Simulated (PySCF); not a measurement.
# OsF6: ligand-field states

Aim: compute the ligand-field states of OsF6.

Computed with PySCF 2.14.0 and routines of our own; the level stands in each step. Atoms count from 0.

## Step 1: The system as given

7 atoms, charge 0, states of the metal's open shell are computed; geometry from: model start, shaken.

## Step 2: Relaxing the molecule at PBE0-D3(BJ)/def2-TZVP

Job settings and geometry (Å):

```
{"job": {"xc": "PBE0", "basis": "def2-TZVP", "d3": "d3bj", "grid": 1, "maxiter": 45, "kind": "geom"}, "charge": 0, "metal": "Os", "open_shell": "d2"}
Os     0.000020     0.004480    -0.004110
F     -0.013360    -0.006820     1.830130
F      0.000900     0.020100    -1.852380
F      1.835690     0.007350     0.005350
F     -1.843420    -0.013960    -0.000440
F      0.010430     1.824840    -0.006860
F     -0.028520    -1.864340    -0.027630
```

Run with:

```bash
OMP_NUM_THREADS=1 python lf_run.py task.json out
```

This one command runs all jobs of the session in turn.

The program printed:

```text
step   0  E = -689.47734903  max force = 0.027243
step   1  E = -689.47600550  max force = 0.011640
step   2  E = -689.47849078  max force = 0.008568
step   3  E = -689.47857411  max force = 0.009258
step   4  E = -689.47885468  max force = 0.005475
step   5  E = -689.47883582  max force = 0.005102
step   6  E = -689.47889964  max force = 0.003337
step   7  E = -689.47893037  max force = 0.000599
step   8  E = -689.47893104  max force = 0.000335
optimisation converged
```

It took 8.6 min on 1 thread of AMD EPYC 7R43, shared host; peak memory 0.93 GiB.

Relaxation path: (the energy doesn't fall at every step)

| step | energy from step 0 (eV) | largest force component (eV/Å) |
| --- | --- | --- |
| 0 | 0.0000 | 1.4009 |
| 1 | 0.0366 | 0.5986 |
| 2 | -0.0311 | 0.4406 |
| 3 | -0.0333 | 0.4761 |
| 4 | -0.0410 | 0.2815 |
| 5 | -0.0405 | 0.2624 |
| 6 | -0.0422 | 0.1716 |
| 7 | -0.0430 | 0.0308 |
| 8 | -0.0430 | 0.0172 |

Distances of close pairs at the start and the end, largest changes first:

| bond | before (Å) | after (Å) | change (Å) |
| --- | --- | --- | --- |
| Os0–F6 | 1.869 | 1.831 | -0.038 |
| Os0–F2 | 1.848 | 1.830 | -0.018 |
| Os0–F4 | 1.844 | 1.831 | -0.013 |
| Os0–F5 | 1.820 | 1.831 | +0.010 |
| Os0–F3 | 1.836 | 1.831 | -0.005 |
| Os0–F1 | 1.834 | 1.830 | -0.004 |


| at the end point | value |
| --- | --- |
| point group (found at 0.08 Å tolerance) | D3d |
| rotational constants (GHz, main isotopes) | 2.029, 1.965, 1.961 |
| dipole moment (D) | 0.01 |
| ⟨S²⟩ | 2.006 |

## Step 3: Ligand-field states: state-averaged CASSCF

Job settings and geometry (Å):

```
{"job": {"kind": "lf", "basis": {"metal": "x2c-TZVPall", "ligand": "x2c-SVPall"}, "nevpt": true}, "charge": 0, "metal": "Os", "open_shell": "d2"}
Os     0.000000     0.000000     0.000000
F      1.830363    -0.020057    -0.020057
F     -1.830363     0.020057     0.020057
F     -0.020057     1.830363     0.020057
F      0.020057    -1.830363    -0.020057
F     -0.020057     0.020057     1.830363
F      0.020057    -0.020057    -1.830363
```

With the program's defaults for keys left out, this is: state-averaged CASSCF of the metal d shell, SC-NEVPT2 on the averaged canonical orbitals, state-interaction spin-orbit coupling.

The program printed:

```text
basis functions 165, electrons 130, active (2e, 5o)
stage 1: DIIS on the effective Fock matrix, level shift 0.30
cycle   1  E = -17847.3259721565  dE = -1.785e+04  max|g| = 9.637e-01
cycle   2  E = -17845.2689270162  dE =  2.057e+00  max|g| = 1.192e+00
cycle   3  E = -17847.7845990853  dE = -2.516e+00  max|g| = 7.558e-01
cycle   4  E = -17848.7386539373  dE = -9.541e-01  max|g| = 3.633e-01
cycle   5  E = -17848.8233820340  dE = -8.473e-02  max|g| = 8.783e-02
cycle   6  E = -17848.8295704185  dE = -6.188e-03  max|g| = 4.514e-02
cycle   7  E = -17848.8308930212  dE = -1.323e-03  max|g| = 3.168e-02
cycle   8  E = -17848.8318734817  dE = -9.805e-04  max|g| = 8.458e-03
cycle   9  E = -17848.8319144431  dE = -4.096e-05  max|g| = 3.199e-03
cycle  10  E = -17848.8319200808  dE = -5.638e-06  max|g| = 1.142e-03
cycle  11  E = -17848.8319205851  dE = -5.043e-07  max|g| = 5.989e-04
cycle  12  E = -17848.8319207643  dE = -1.792e-07  max|g| = 2.455e-04
cycle  13  E = -17848.8319207994  dE = -3.508e-08  max|g| = 8.602e-05
cycle  14  E = -17848.8319208046  dE = -5.144e-09  max|g| = 2.840e-05
cycle  15  E = -17848.8319208054  dE = -8.113e-10  max|g| = 1.258e-05
cycle  16  E = -17848.8319208055  dE = -1.273e-10  max|g| = 6.126e-06
converged average energy = -17848.8319208055

 mult deg   label        CASSCF/cm-1   NEVPT2/cm-1
   3   1   3A2g                0.0           0.0
   3   2   3Eg               323.0         341.7
   1   2   1Eg              8715.2        7371.0
   1   2   1Eg             10194.5        7539.5
   1   1   1A1g             8980.6        7691.7
   1   1   1A1g            22181.2       16986.7
   3   1   3A1g            44786.0       45033.5
   3   2   3Eg             45088.4       45274.5
   3   1   3A2g            53649.1       49592.6
   3   2   3Eg             54094.9       50007.9
   1   1   1A1g            53885.4       52009.6
   1   2   1Eg             54077.9       52155.7
   1   1   1A2g            58371.6       54039.5
   1   2   1Eg             58586.3       54303.8
   3   1   3A2g            90277.5       90833.6
   1   2   1Eg            102329.3       97740.6
   1   1   1A1g           115077.8      104701.9

spin-orbit levels / cm-1
      0.00  x2  3Eg 0.52 3A2g 0.39 1Eg 0.08
    173.89  x1  3A2g 0.65 3Eg 0.26 1A1g 0.07
    268.97  x2  3Eg 0.82 3A2g 0.09 1Eg 0.07
   5156.56  x2  3Eg 0.52 3A2g 0.48
   5431.36  x1  3Eg 0.99
   5605.97  x1  3Eg 0.63 3A2g 0.24 1A1g 0.11
  10869.74  x2  1Eg 0.91 3Eg 0.07
  11196.43  x1  1A1g 0.91 3A2g 0.06
  11264.28  x2  1Eg 0.90 3Eg 0.05
  21550.75  x1  1A1g 0.87 3Eg 0.08 3A2g 0.04
  46823.94  x1  3Eg 0.64 3A1g 0.36
  47446.67  x2  3A1g 0.58 3Eg 0.34
  47536.29  x1  3Eg 0.93
  48602.97  x2  3Eg 0.55 3A1g 0.28 3A2g 0.10
  48618.10  x1  3A1g 0.55 3Eg 0.32 3Eg 0.09
  48940.16  x2  3Eg 0.84 3Eg 0.12
  51159.61  x1  3Eg 0.55 3A2g 0.41
  52186.80  x2  3Eg 0.42 3A2g 0.42 1Eg 0.09
  52333.97  x1  3Eg 0.85 1A2g 0.10 3A1g 0.03
  52491.34  x1  1A1g 0.42 3A2g 0.30 3Eg 0.27
  52664.54  x2  3Eg 0.43 1Eg 0.43 3A2g 0.12
  55743.63  x2  3Eg 0.59 3A2g 0.24 3Eg 0.10
  57851.66  x1  1A1g 0.55 3A2g 0.26 3Eg 0.15
  58060.36  x2  1Eg 0.54 3Eg 0.35 3A2g 0.06
  58603.99  x1  1A2g 0.86 3Eg 0.06 3A1g 0.05
  58860.74  x2  1Eg 0.86 3Eg 0.07
  95156.21  x1  3A2g 0.98
  95163.25  x2  3A2g 0.98
 101932.54  x2  1Eg 0.99
 108946.59  x1  1A1g 0.99
```

Wall time 29 s (1 thread of AMD EPYC 7R43, shared host); peak memory 0.59 GiB.

Warnings kept with the result: strongly covalent, metal-shell active space is small for this complex; spin Hamiltonian not valid, low-lying orbital states.

Key values:

| quantity | value |
| --- | --- |
| spin-orbit constant ζ | 3674 cm⁻¹ |

Powder susceptibility:

| T (K) | χT (cm³ K/mol) | μ(eff) |
| --- | --- | --- |
| 2 | 0.006 | 0.23 |
| 5 | 0.009 | 0.26 |
| 10 | 0.012 | 0.31 |
| 20 | 0.020 | 0.40 |
| 30 | 0.027 | 0.47 |
| 50 | 0.042 | 0.58 |
| 75 | 0.060 | 0.69 |
| 100 | 0.076 | 0.78 |
| 150 | 0.101 | 0.90 |
| 200 | 0.119 | 0.97 |
| 250 | 0.133 | 1.03 |
| 300 | 0.144 | 1.07 |

Orbitals, density, ELF and potential are computed afterwards from the orbital file.

The spin density lies nearest to Os0 72 %.

## Step 4: Ligand-field states: state-averaged CASSCF (basis x2c-TZVPall)

Settings changed since step 3:

```diff
@@ -1,2 +1,2 @@
-{"job": {"kind": "lf", "basis": {"metal": "x2c-TZVPall", "ligand": "x2c-SVPall"}, "nevpt": true}, "charge": 0, "metal": "Os", "open_shell": "d2"}
+{"job": {"kind": "lf", "basis": "x2c-TZVPall", "nevpt": true}, "charge": 0, "metal": "Os", "open_shell": "d2"}
 Os     0.000000     0.000000     0.000000
```

Method: state-averaged CASSCF of the metal d shell, SC-NEVPT2 on the averaged canonical orbitals, state-interaction spin-orbit coupling.

The program printed:

```text
basis functions 267, electrons 130, active (2e, 5o)
stage 1: DIIS on the effective Fock matrix, level shift 0.30
cycle   1  E = -17848.1003072315  dE = -1.785e+04  max|g| = 1.096e+00
cycle   2  E = -17845.9714435521  dE =  2.129e+00  max|g| = 1.150e+00
cycle   3  E = -17848.5101873416  dE = -2.539e+00  max|g| = 9.527e-01
cycle   4  E = -17849.5359550780  dE = -1.026e+00  max|g| = 2.862e-01
cycle   5  E = -17849.5936782477  dE = -5.772e-02  max|g| = 6.921e-02
cycle   6  E = -17849.5982143158  dE = -4.536e-03  max|g| = 4.445e-02
cycle   7  E = -17849.5994781986  dE = -1.264e-03  max|g| = 3.206e-02
cycle   8  E = -17849.6002995150  dE = -8.213e-04  max|g| = 3.832e-03
cycle   9  E = -17849.6003160003  dE = -1.649e-05  max|g| = 1.880e-03
cycle  10  E = -17849.6003192130  dE = -3.213e-06  max|g| = 1.204e-03
cycle  11  E = -17849.6003205865  dE = -1.374e-06  max|g| = 4.583e-04
cycle  12  E = -17849.6003208009  dE = -2.144e-07  max|g| = 2.045e-04
cycle  13  E = -17849.6003208311  dE = -3.011e-08  max|g| = 1.675e-04
cycle  14  E = -17849.6003208459  dE = -1.481e-08  max|g| = 9.261e-05
cycle  15  E = -17849.6003208506  dE = -4.740e-09  max|g| = 5.546e-05
cycle  16  E = -17849.6003208520  dE = -1.404e-09  max|g| = 3.130e-05
cycle  17  E = -17849.6003208525  dE = -4.948e-10  max|g| = 1.885e-05
cycle  18  E = -17849.6003208526  dE = -1.455e-10  max|g| = 1.099e-05
cycle  19  E = -17849.6003208527  dE = -4.002e-11  max|g| = 6.543e-06
converged average energy = -17849.6003208527

 mult deg   label        CASSCF/cm-1   NEVPT2/cm-1
   3   1   3A2g                0.0           0.0
   3   2   3Eg               340.1         356.5
   1   2   1Eg              8781.0        7382.4
   1   2   1Eg             10259.6        7596.4
   1   1   1A1g             9064.9        7720.6
   1   1   1A1g            22325.6       17054.8
   3   1   3A1g            44831.2       44364.2
   3   2   3Eg             45142.1       44608.6
   3   1   3A2g            53659.6       48824.7
   3   2   3Eg             54124.6       49251.8
   1   1   1A1g            54023.4       51333.7
   1   2   1Eg             54218.8       51478.7
   1   1   1A2g            58380.9       53220.8
   1   2   1Eg             58612.1       53499.9
   3   1   3A2g            90470.3       89560.6
   1   2   1Eg            102385.5       96224.1
   1   1   1A1g           115006.1      102907.2

spin-orbit levels / cm-1
      0.00  x2  3Eg 0.51 3A2g 0.39 1Eg 0.08
    172.47  x1  3A2g 0.65 3Eg 0.26 1A1g 0.07
    273.33  x2  3Eg 0.82 3A2g 0.09 1Eg 0.07
   5190.01  x2  3Eg 0.52 3A2g 0.47
   5473.87  x1  3Eg 0.99
   5641.45  x1  3Eg 0.63 3A2g 0.24 1A1g 0.11
  10897.67  x2  1Eg 0.91 3Eg 0.07
  11240.28  x1  1A1g 0.91 3A2g 0.06
  11336.68  x2  1Eg 0.90 3Eg 0.05
  21637.97  x1  1A1g 0.86 3Eg 0.08 3A2g 0.04
  46169.35  x1  3Eg 0.64 3A1g 0.36
  46793.50  x2  3A1g 0.58 3Eg 0.34
  46884.29  x1  3Eg 0.93
  47939.46  x2  3Eg 0.55 3A1g 0.28 3A2g 0.10
  47953.00  x1  3A1g 0.54 3Eg 0.32 3Eg 0.09
  48283.44  x2  3Eg 0.83 3Eg 0.13
  50411.68  x1  3Eg 0.54 3A2g 0.41
  51442.97  x2  3A2g 0.41 3Eg 0.41 1Eg 0.09
  51592.34  x1  3Eg 0.85 1A2g 0.10 3A1g 0.03
  51780.77  x1  1A1g 0.42 3A2g 0.30 3Eg 0.27
  51956.23  x2  3Eg 0.44 1Eg 0.42 3A2g 0.12
  55043.41  x2  3Eg 0.58 3A2g 0.24 3Eg 0.10
  57186.31  x1  1A1g 0.56 3A2g 0.25 3Eg 0.15
  57396.30  x2  1Eg 0.55 3Eg 0.34 3A2g 0.06
  57837.44  x1  1A2g 0.86 3Eg 0.06 3A1g 0.05
  58105.59  x2  1Eg 0.86 3Eg 0.07
  93919.56  x1  3A2g 0.98
  93926.89  x2  3A2g 0.98
 100451.65  x2  1Eg 0.98
 107192.00  x1  1A1g 0.99
```

Run time: 55 s. Hardware: 1 thread of AMD EPYC 7R43, shared host; peak memory 0.93 GiB.

Warnings kept with the result: strongly covalent, metal-shell active space is small for this complex; spin Hamiltonian not valid, low-lying orbital states.

Key values:

| quantity | value |
| --- | --- |
| spin-orbit constant ζ | 3682 cm⁻¹ |

Powder susceptibility:

| T (K) | χT (cm³ K/mol) | μ(eff) |
| --- | --- | --- |
| 2 | 0.007 | 0.23 |
| 20 | 0.020 | 0.40 |
| 100 | 0.075 | 0.77 |
| 300 | 0.143 | 1.07 |

## Step 5: Ligand-field states: state-averaged CASSCF (avg hs)

Settings changed since step 4:

```diff
@@ -1,2 +1,2 @@
-{"job": {"kind": "lf", "basis": "x2c-TZVPall", "nevpt": true}, "charge": 0, "metal": "Os", "open_shell": "d2"}
+{"job": {"kind": "lf", "basis": {"metal": "x2c-TZVPall", "ligand": "x2c-SVPall"}, "nevpt": true, "avg": "hs"}, "charge": 0, "metal": "Os", "open_shell": "d2"}
 Os     0.000000     0.000000     0.000000
```

With the program's defaults for keys left out, this is: state-averaged CASSCF of the metal d shell, SC-NEVPT2 on the averaged canonical orbitals, state-interaction spin-orbit coupling.

The program printed:

```text
basis functions 165, electrons 130, active (2e, 5o)
stage 1: DIIS on the effective Fock matrix, level shift 0.30
cycle   1  E = -17847.3381598175  dE = -1.785e+04  max|g| = 9.637e-01
cycle   2  E = -17845.3539330846  dE =  1.984e+00  max|g| = 1.168e+00
cycle   3  E = -17847.8960563937  dE = -2.542e+00  max|g| = 7.452e-01
cycle   4  E = -17848.7175464452  dE = -8.215e-01  max|g| = 4.428e-01
cycle   5  E = -17848.8325852554  dE = -1.150e-01  max|g| = 1.255e-01
cycle   6  E = -17848.8435341159  dE = -1.095e-02  max|g| = 4.795e-02
cycle   7  E = -17848.8450099237  dE = -1.476e-03  max|g| = 4.126e-02
cycle   8  E = -17848.8464604087  dE = -1.450e-03  max|g| = 1.676e-02
cycle   9  E = -17848.8465977905  dE = -1.374e-04  max|g| = 4.807e-03
cycle  10  E = -17848.8466136835  dE = -1.589e-05  max|g| = 1.898e-03
cycle  11  E = -17848.8466153795  dE = -1.696e-06  max|g| = 1.118e-03
cycle  12  E = -17848.8466160482  dE = -6.687e-07  max|g| = 5.276e-04
cycle  13  E = -17848.8466161865  dE = -1.384e-07  max|g| = 2.769e-04
cycle  14  E = -17848.8466162309  dE = -4.437e-08  max|g| = 1.401e-04
cycle  15  E = -17848.8466162410  dE = -1.011e-08  max|g| = 7.798e-05
cycle  16  E = -17848.8466162437  dE = -2.732e-09  max|g| = 4.430e-05
cycle  17  E = -17848.8466162446  dE = -8.768e-10  max|g| = 2.545e-05
cycle  18  E = -17848.8466162449  dE = -2.583e-10  max|g| = 1.509e-05
cycle  19  E = -17848.8466162449  dE = -8.367e-11  max|g| = 9.095e-06
converged average energy = -17848.8466162449

 mult deg   label        CASSCF/cm-1   NEVPT2/cm-1
   3   1   3A2g                0.0           0.0
   3   2   3Eg               322.0         344.4
   1   2   1Eg              8791.3        7398.4
   1   2   1Eg             10244.5        7600.4
   1   1   1A1g             9058.6        7722.9
   1   1   1A1g            22335.6       17078.2
   3   1   3A1g            44819.6       45070.8
   3   2   3Eg             45122.4       45311.8
   3   1   3A2g            53702.4       49666.6
   3   2   3Eg             54151.2       50081.6
   1   1   1A1g            53978.9       52056.6
   1   2   1Eg             54171.0       52201.2
   1   1   1A2g            58449.3       54124.7
   1   2   1Eg             58665.7       54388.9
   3   1   3A2g            90362.6       90891.3
   1   2   1Eg            102441.3       97825.1
   1   1   1A1g           115225.2      104819.0

spin-orbit levels / cm-1
      0.00  x2  3Eg 0.52 3A2g 0.39 1Eg 0.08
    173.61  x1  3A2g 0.65 3Eg 0.26 1A1g 0.07
    269.51  x2  3Eg 0.82 3A2g 0.09 1Eg 0.07
   5190.88  x2  3Eg 0.52 3A2g 0.48
   5467.29  x1  3Eg 0.99
   5643.65  x1  3Eg 0.63 3A2g 0.24 1A1g 0.11
  10920.75  x2  1Eg 0.91 3Eg 0.07
  11250.69  x1  1A1g 0.91 3A2g 0.06
  11348.40  x2  1Eg 0.91 3Eg 0.05
  21671.39  x1  1A1g 0.87 3Eg 0.08 3A2g 0.04
  46872.67  x1  3Eg 0.64 3A1g 0.36
  47500.55  x2  3A1g 0.58 3Eg 0.34
  47589.60  x1  3Eg 0.93
  48665.10  x2  3Eg 0.55 3A1g 0.28 3A2g 0.10
  48679.17  x1  3A1g 0.55 3Eg 0.32 3Eg 0.09
  49003.05  x2  3Eg 0.84 3Eg 0.12
  51240.71  x1  3Eg 0.55 3A2g 0.41
  52273.48  x2  3Eg 0.42 3A2g 0.41 1Eg 0.09
  52421.17  x1  3Eg 0.85 1A2g 0.10 3A1g 0.03
  52565.74  x1  1A1g 0.43 3A2g 0.29 3Eg 0.27
  52738.40  x2  1Eg 0.43 3Eg 0.43 3A2g 0.12
  55854.08  x2  3Eg 0.59 3A2g 0.24 3Eg 0.10
  57954.93  x1  1A1g 0.55 3A2g 0.26 3Eg 0.15
  58162.95  x2  1Eg 0.54 3Eg 0.35 3A2g 0.06
  58720.10  x1  1A2g 0.86 3Eg 0.06 3A1g 0.05
  58976.56  x2  1Eg 0.86 3Eg 0.07
  95243.42  x1  3A2g 0.98
  95250.51  x2  3A2g 0.98
 102045.33  x2  1Eg 0.99
 109092.86  x1  1A1g 0.99
```

Wall time 26 s (1 thread of AMD EPYC 7R43, shared host); peak memory 0.59 GiB.

Warnings kept with the result: strongly covalent, metal-shell active space is small for this complex; spin Hamiltonian not valid, low-lying orbital states.

In short:

| quantity | value |
| --- | --- |
| spin-orbit constant ζ | 3691 cm⁻¹ |

Powder susceptibility:

| T (K) | χT (cm³ K/mol) | μ(eff) |
| --- | --- | --- |
| 2 | 0.006 | 0.22 |
| 20 | 0.019 | 0.40 |
| 100 | 0.075 | 0.77 |
| 300 | 0.143 | 1.07 |

## Step 6: Ligand field across the series

From the NEVPT2 states (cm⁻¹; the spread is that of the fitted one-electron ligand-field levels):

| step | setting | ground state | next state | orbital spread | Racah B | ζ | μ(eff), 300 K |
| --- | --- | --- | --- | --- | --- | --- | --- |
| 3 | as given | 3A2g | 3Eg at 342 | 45899 | 441 | 3674 | 1.07 |
| 4 | basis x2c-TZVPall | 3A2g | 3Eg at 356 | 45227 | 434 | 3682 | 1.07 |
| 5 | avg hs | 3A2g | 3Eg at 344 | 45934 | 445 | 3691 | 1.07 |

## Step 7: Summary of results

```
                                                         quantity                 value
                                                      point group                   D3d
                             rotational constants (main isotopes)  2.03, 1.96, 1.96 GHz
            spin-orbit constant ζ (step 3, state-averaged CASSCF)             3674 cm⁻¹
ground multiplicity, μ(eff) at 300 K (step 3, 6 donors at 1.83 Å)            3, 1.07 μB
ground multiplicity, μ(eff) at 300 K (step 4, 6 donors at 1.83 Å)            3, 1.07 μB
ground multiplicity, μ(eff) at 300 K (step 5, 6 donors at 1.83 Å)            3, 1.07 μB
```

**Reading.** The optimisation took 8 steps and gained 0.043 eV; among the close pairs (by a distance rule), Os0–F6 changed most, from 1.869 to 1.831 Å. No frequency check was run at this level, so the end point may be a saddle. In step 3, χT goes from 0.01 at 2 K to 0.14 cm³ K/mol at 300 K, as higher levels fill or mix in. The bonding is strongly covalent, and an active space of the metal's shell alone is small for it, so these values are rough.
